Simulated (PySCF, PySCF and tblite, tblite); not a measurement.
# 2-cyclohexen-1-amine (C₆H₁₁N): a path driven as pyramidal inversion, and NMR exchange

How fast is pyramidal inversion in 2-cyclohexen-1-amine (C₆H₁₁N) (`N[C@H]1C=CCCC1`), and when do the exchanging lines merge?

Programs: PySCF 2.14.0 with density-fitted response routines of our own, and tblite 0.8.0. All values are computed, except where a source is named. Atoms count from 0 throughout.

## 1. The starting structure

18 atoms, charge 0, multiplicity 1; geometry from: force field or distance geometry start.

Bonds of the start (Å): C1–C2 1.51, C1–C6 1.54, C1–H9 1.08, C2–C3 1.33, C2–H10 1.09, C3–C4 1.51, C3–H11 1.08, C4–C5 1.54, C4–H12 1.09, C4–H13 1.09, C5–C6 1.52, C5–H14 1.10, C5–H15 1.10, C6–H16 1.11, C6–H17 1.10, N0–C1 1.45, N0–H7 1.02, N0–H8 1.02.

## 2. GFN2-xTB relaxation, start minimum

Job settings and geometry (Å):

```
{"job": {"xc": "GFN2-xTB", "basis": "xTB", "kind": "relax"}, "charge": 0, "multiplicity": 1}
N     -2.182400     0.957800     0.435400
C     -1.001600     0.621900    -0.338800
C      0.167900     1.441300     0.154300
C      1.390000     0.956800     0.338700
C      1.750000    -0.483900     0.082800
C      0.679500    -1.225500    -0.737400
C     -0.719200    -0.890200    -0.236500
H     -2.040600     0.696800     1.413300
H     -2.966900     0.392900     0.107800
H     -1.183700     0.880100    -1.373400
H     -0.029900     2.499500     0.330100
H      2.175900     1.599900     0.712400
H      2.697600    -0.520700    -0.456500
H      1.910100    -0.988800     1.033100
H      0.763600    -0.938900    -1.791500
H      0.858800    -2.303500    -0.662000
H     -0.812300    -1.236600     0.808900
H     -1.465500    -1.452500    -0.817900
```

Launch:

```
$ OMP_NUM_THREADS=1 python ens_run.py task.json out
```

One launch serves the whole session.

Standard output:

```text
step      E/eV     max force
  0    -580.95815    0.990
  1    -580.98138    0.248
  2    -580.98686    0.262
  3    -580.99251    0.182
  4    -580.99779    0.187
  5    -581.00220    0.132
  6    -581.00494    0.173
  7    -581.00760    0.133
  8    -581.00967    0.131
  9    -581.01164    0.113
 10    -581.01355    0.134
 11    -581.01539    0.146
 12    -581.01685    0.100
 13    -581.01782    0.059
 14    -581.01854    0.052
 15    -581.01929    0.075
 16    -581.02014    0.093
 17    -581.02089    0.072
 18    -581.02140    0.059
 19    -581.02177    0.052
 20    -581.02219    0.054
 21    -581.02274    0.071
 22    -581.02332    0.058
 23    -581.02380    0.044
 24    -581.02411    0.037
 25    -581.02434    0.033
 26    -581.02454    0.030
 27    -581.02471    0.031
 28    -581.02487    0.036
 29    -581.02502    0.034
 30    -581.02516    0.032
 31    -581.02529    0.031
 32    -581.02541    0.027
 33    -581.02552    0.023
 34    -581.02559    0.018
 35    -581.02563    0.017
 36    -581.02566    0.016
 37    -581.02569    0.014
 38    -581.02571    0.012
 39    -581.02573    0.012
 40    -581.02575    0.015
 41    -581.02577    0.016
 42    -581.02580    0.015
 43    -581.02583    0.016
 44    -581.02585    0.016
 45    -581.02588    0.018
 46    -581.02591    0.016
 47    -581.02595    0.014
 48    -581.02598    0.012
 49    -581.02600    0.014
 50    -581.02603    0.016
 51    -581.02606    0.017
 52    -581.02609    0.017
 53    -581.02613    0.018
 54    -581.02617    0.017
 55    -581.02623    0.022
 56    -581.02629    0.020
 57    -581.02633    0.012
 58    -581.02635    0.011
 59    -581.02637    0.011
 60    -581.02639    0.011
 61    -581.02641    0.009
 62    -581.02643    0.008
 63    -581.02644    0.007
 64    -581.02644    0.007
 65    -581.02645    0.007
 66    -581.02646    0.005
 67    -581.02646    0.005
 68    -581.02647    0.004
 69    -581.02647    0.004
 70    -581.02647    0.004
 71    -581.02647    0.004
 72    -581.02647    0.003
 73    -581.02647    0.002
```

Relaxing gained 0.068 eV and moved the atoms by 0.09 Å on average (rms).

## 3. Relaxed scan, inversion

Job settings and geometry (Å):

```
{"job": {"xc": "GFN2-xTB", "basis": "xTB", "coordinate": [["t", [8, 1, 7, 0], 0.3333333333333333], ["t", [1, 7, 8, 0], 0.3333333333333333], ["t", [7, 8, 1, 0], 0.3333333333333333]], "kind": "drive"}, "charge": 0, "multiplicity": 1}
N     -2.210938     1.002541     0.374047
C     -1.001432     0.579762    -0.320984
C      0.155044     1.399075     0.178045
C      1.375962     0.921526     0.347693
C      1.764701    -0.495716     0.057075
C      0.694188    -1.211885    -0.762279
C     -0.685829    -0.918522    -0.185757
H     -2.110496     0.841647     1.371501
H     -3.007641     0.462813     0.052567
H     -1.162086     0.815125    -1.383844
H     -0.083676     2.427971     0.403159
H      2.164043     1.558588     0.726253
H      2.720539    -0.512605    -0.472819
H      1.917584    -1.018134     1.008114
H      0.730137    -0.858407    -1.795053
H      0.883184    -2.287481    -0.767383
H     -0.703031    -1.192216     0.873354
H     -1.449016    -1.507765    -0.701135
```

Standard output:

```text
point  coordinate     E/eV
  0    -27.900     -580.98629
  1    -19.200     -580.89962
  2     -9.900     -580.81614
  3     -0.300     -580.77110
  4      9.800     -580.80759
  5     19.100     -580.88897
  6     27.900     -580.97705
  7     35.700     -581.01850
```

The highest point is number 3, 5.0 kcal/mol above the first.

## 4. Nudged elastic band, leg 1

Changed since step 3:

```diff
@@ -1,2 +1,2 @@
-{"job": {"xc": "GFN2-xTB", "basis": "xTB", "coordinate": [["t", [8, 1, 7, 0], 0.3333333333333333], ["t", [1, 7, 8, 0], 0.3333333333333333], ["t", [7, 8, 1, 0], 0.3333333333333333]], "kind": "drive"}, "charge": 0, "multiplicity": 1}
+{"job": {"xc": "GFN2-xTB", "basis": "xTB", "kind": "neb"}, "charge": 0, "multiplicity": 1}
 N     -2.210938     1.002541     0.374047
```

Standard output:

```text
image   E - E0 / eV
  0       0.0000
  1       0.0080
  2       0.2403
  3       0.1104
  4       0.0593
  5       0.0167
  6       0.0058
```

The run did not converge, so its numbers are no properties of the molecule.

## 5. Saddle search, leg 1

Job settings and geometry (Å):

```
{"job": {"xc": "GFN2-xTB", "basis": "xTB", "kind": "saddle"}, "charge": 0, "multiplicity": 1}
N     -2.210507     0.837185     0.497067
C     -1.022174     0.511963    -0.238592
C      0.126489     1.356558     0.239697
C      1.361336     0.911843     0.400132
C      1.782972    -0.495537     0.111313
C      0.735905    -1.225477    -0.724950
C     -0.651830    -0.983565    -0.144266
H     -2.147814     1.099226     1.457701
H     -3.109428     0.800885     0.068356
H     -1.207452     0.756144    -1.296143
H     -0.125373     2.383103     0.468077
H      2.136469     1.570290     0.769267
H      2.747027    -0.495253    -0.404036
H      1.929666    -1.019443     1.062607
H      0.766621    -0.854059    -1.751980
H      0.954639    -2.295291    -0.749163
H     -0.666609    -1.279728     0.906457
H     -1.399938    -1.578843    -0.671543
```

Standard output:

```text
step      E/eV     max force
  0    -580.77110   0.2015
  1    -580.77914   0.4193
  2    -580.78104   0.3628
  3    -580.77510   0.2689
  4    -580.78059   0.3407
  5    -580.78773   0.4162
  6    -580.79611   0.4765
  7    -580.80605   0.5321
  8    -580.81417   0.5583
  9    -580.82545   0.5856
 10    -580.83752   0.5880
 11    -580.84719   0.5686
 12    -580.86114   0.5250
 13    -580.88464   0.4060
 14    -580.92073   0.4599
 15    -580.94877   0.3341
 16    -580.97488   0.2369
 17    -581.00614   0.2369
 18    -581.02167   0.1153
 19    -581.01864   0.3184
 20    -581.02024   0.1480
 21    -581.01926   0.0158
 22    -581.01707   0.0207
 23    -581.01478   0.0272
 24    -581.01219   0.0252
 25    -581.00800   0.0362
 26    -581.00336   0.0313
 27    -580.99671   0.0478
 28    -580.98941   0.0532
 29    -580.98156   0.0602
 30    -580.97322   0.0588
 31    -580.96467   0.0533
 32    -580.95564   0.0661
 33    -580.94651   0.0659
 34    -580.93737   0.0718
 35    -580.92835   0.0635
 36    -580.91082   0.1085
 37    -580.89430   0.1735
 38    -580.88110   0.1623
 39    -580.87066   0.2127
 40    -580.86342   0.1765
 41    -580.86208   0.1039
 42    -580.85985   0.1479
 43    -580.86005   0.1546
 44    -580.86088   0.1299
 45    -580.86136   0.0348
 46    -580.86106   0.0414
 47    -580.86122   0.0103
 48    -580.86117   0.0062
 49    -580.86117   0.0010
lowest wavenumbers (cm-1): -75.5 145.9 273.0 326.8 334.3 410.9
```

Point group C1; 1 imaginary mode, 76i cm⁻¹, carried by C4, C5, H15, H14. It was not shown to link both ends.

## 6. Saddle search, leg 1

Job settings and geometry (Å):

```
{"job": {"xc": "GFN2-xTB", "basis": "xTB", "kind": "saddle"}, "charge": 0, "multiplicity": 1}
N     -2.206268     0.857049     0.487341
C     -1.021493     0.510269    -0.242321
C      0.126361     1.357398     0.237056
C      1.358914     0.910132     0.403956
C      1.782656    -0.495182     0.108606
C      0.733038    -1.224818    -0.724726
C     -0.651100    -0.981029    -0.136821
H     -2.148513     0.998609     1.472521
H     -3.102073     0.840839     0.051163
H     -1.212227     0.755652    -1.297368
H     -0.122247     2.387314     0.454482
H      2.132016     1.566807     0.780105
H      2.743272    -0.484641    -0.413079
H      1.938291    -1.020465     1.057292
H      0.758261    -0.847747    -1.749769
H      0.953513    -2.294078    -0.755395
H     -0.657948    -1.257195     0.919477
H     -1.404453    -1.578913    -0.652519
```

Standard output:

```text
step      E/eV     max force
  0    -580.78621   0.4121
  1    -580.77550   0.3778
  2    -580.77160   0.3226
  3    -580.77294   0.0549
  4    -580.77355   0.1350
  5    -580.77391   0.0634
  6    -580.77474   0.0356
  7    -580.77519   0.1386
  8    -580.77508   0.0222
  9    -580.77541   0.0495
 10    -580.77524   0.0079
 11    -580.77542   0.0095
 12    -580.77555   0.0185
 13    -580.77565   0.0202
 14    -580.77569   0.0161
 15    -580.77570   0.0024
lowest wavenumbers (cm-1): -762.8 97.4 162.3 259.8 282.2 354.7
```

Point group C1; 1 imaginary mode, 763i cm⁻¹, carried by H8, H7, N0. Steps downhill from it reached both ends.

## 7. Shieldings, start: PBE0/pcSseg-1

Job settings and geometry (Å):

```
{"job": {"kind": "nmr", "xc": "PBE0", "basis": "pcSseg-1", "pop": false}, "charge": 0, "multiplicity": 1}
N     -2.210938     1.002541     0.374047
C     -1.001432     0.579762    -0.320984
C      0.155044     1.399075     0.178045
C      1.375962     0.921526     0.347693
C      1.764701    -0.495716     0.057075
C      0.694188    -1.211885    -0.762279
C     -0.685829    -0.918522    -0.185757
H     -2.110496     0.841647     1.371501
H     -3.007641     0.462813     0.052567
H     -1.162086     0.815125    -1.383844
H     -0.083676     2.427971     0.403159
H      2.164043     1.558588     0.726253
H      2.720539    -0.512605    -0.472819
H      1.917584    -1.018134     1.008114
H      0.730137    -0.858407    -1.795053
H      0.883184    -2.287481    -0.767383
H     -0.703031    -1.192216     0.873354
H     -1.449016    -1.507765    -0.701135
```

Standard output:

```text
coarse grid: 14400 points
cycle   1  E = -289.5130958243  dE =  8.799e-01  |g| = 4.584e-01  |ddm| = 3.734e+00
cycle   2  E = -289.5030980884  dE =  9.998e-03  |g| = 5.200e-01  |ddm| = 9.234e-01
cycle   3  E = -289.5681118001  dE = -6.501e-02  |g| = 3.994e-02  |ddm| = 5.014e-01
cycle   4  E = -289.5683593037  dE = -2.475e-04  |g| = 1.930e-02  |ddm| = 5.436e-02
cycle   5  E = -289.5684281690  dE = -6.887e-05  |g| = 9.820e-03  |ddm| = 2.485e-02
cycle   6  E = -289.5684516351  dE = -2.347e-05  |g| = 1.762e-03  |ddm| = 9.390e-03
cycle   7  E = -289.5684523553  dE = -7.203e-07  |g| = 3.363e-04  |ddm| = 1.704e-03
final grid: 137336 points
cycle   8  E = -289.6096723303  dE = -4.522e-05  |g| = 8.587e-03  |ddm| = 3.789e-02
cycle   9  E = -289.6096650567  dE =  7.274e-06  |g| = 1.028e-02  |ddm| = 1.751e-02
cycle  10  E = -289.6096913739  dE = -2.632e-05  |g| = 4.974e-04  |ddm| = 9.557e-03
cycle  11  E = -289.6096914123  dE = -3.836e-08  |g| = 2.809e-04  |ddm| = 7.516e-04
cycle  12  E = -289.6096914307  dE = -1.846e-08  |g| = 7.535e-05  |ddm| = 2.803e-04
cycle  13  E = -289.6096914320  dE = -1.287e-09  |g| = 2.320e-05  |ddm| = 8.022e-05
cycle  14  E = -289.6096914321  dE = -1.229e-10  |g| = 3.331e-06  |ddm| = 2.233e-05
converged SCF energy = -289.6096914321

GIAO shielding tensors (ppm)
atom      isotropic    diamagn.    paramagn.     s11        s22        s33       span
  0 N      211.076     316.109    -105.033    179.078    208.207    245.942     66.863
  1 C      133.592     245.131    -111.539    114.398    133.363    153.016     38.618
  2 C       45.167     252.537    -207.370    -64.311     55.839    143.972    208.283
  3 C       51.001     254.394    -203.393    -59.759     56.106    156.656    216.414
  4 C      157.281     247.414     -90.133    147.234    160.883    163.727     16.492
  5 C      161.393     247.320     -85.927    157.122    162.389    164.669      7.546
  6 C      144.762     248.418    -103.656    126.753    145.851    161.682     34.929
  7 H       31.391      32.264      -0.873     25.866     29.258     39.049     13.183
  8 H       30.836      31.088      -0.252     24.469     27.913     40.127     15.658
  9 H       28.298      30.686      -2.388     24.031     28.309     32.554      8.523
 10 H       25.599      31.086      -5.486     23.496     25.602     27.700      4.203
 11 H       25.670      30.389      -4.718     23.434     26.159     27.418      3.984
 12 H       29.672      29.057       0.615     25.157     27.577     36.282     11.125
 13 H       29.596      29.822      -0.225     26.135     27.222     35.432      9.298
 14 H       30.129      30.934      -0.805     26.106     28.606     35.676      9.570
 15 H       29.988      29.876       0.112     24.843     28.240     36.879     12.036
 16 H       30.711      32.365      -1.654     27.412     30.299     34.422      7.010
 17 H       29.841      31.633      -1.791     25.862     29.125     34.537      8.675
```

It took 18 s on 1 thread of Arm Neoverse V2, shared host; peak memory 0.8 GiB.

Key values: HOMO -6.59 eV, LUMO 0.48 eV; dipole 1.58 D.

[end of part 1 of 2]
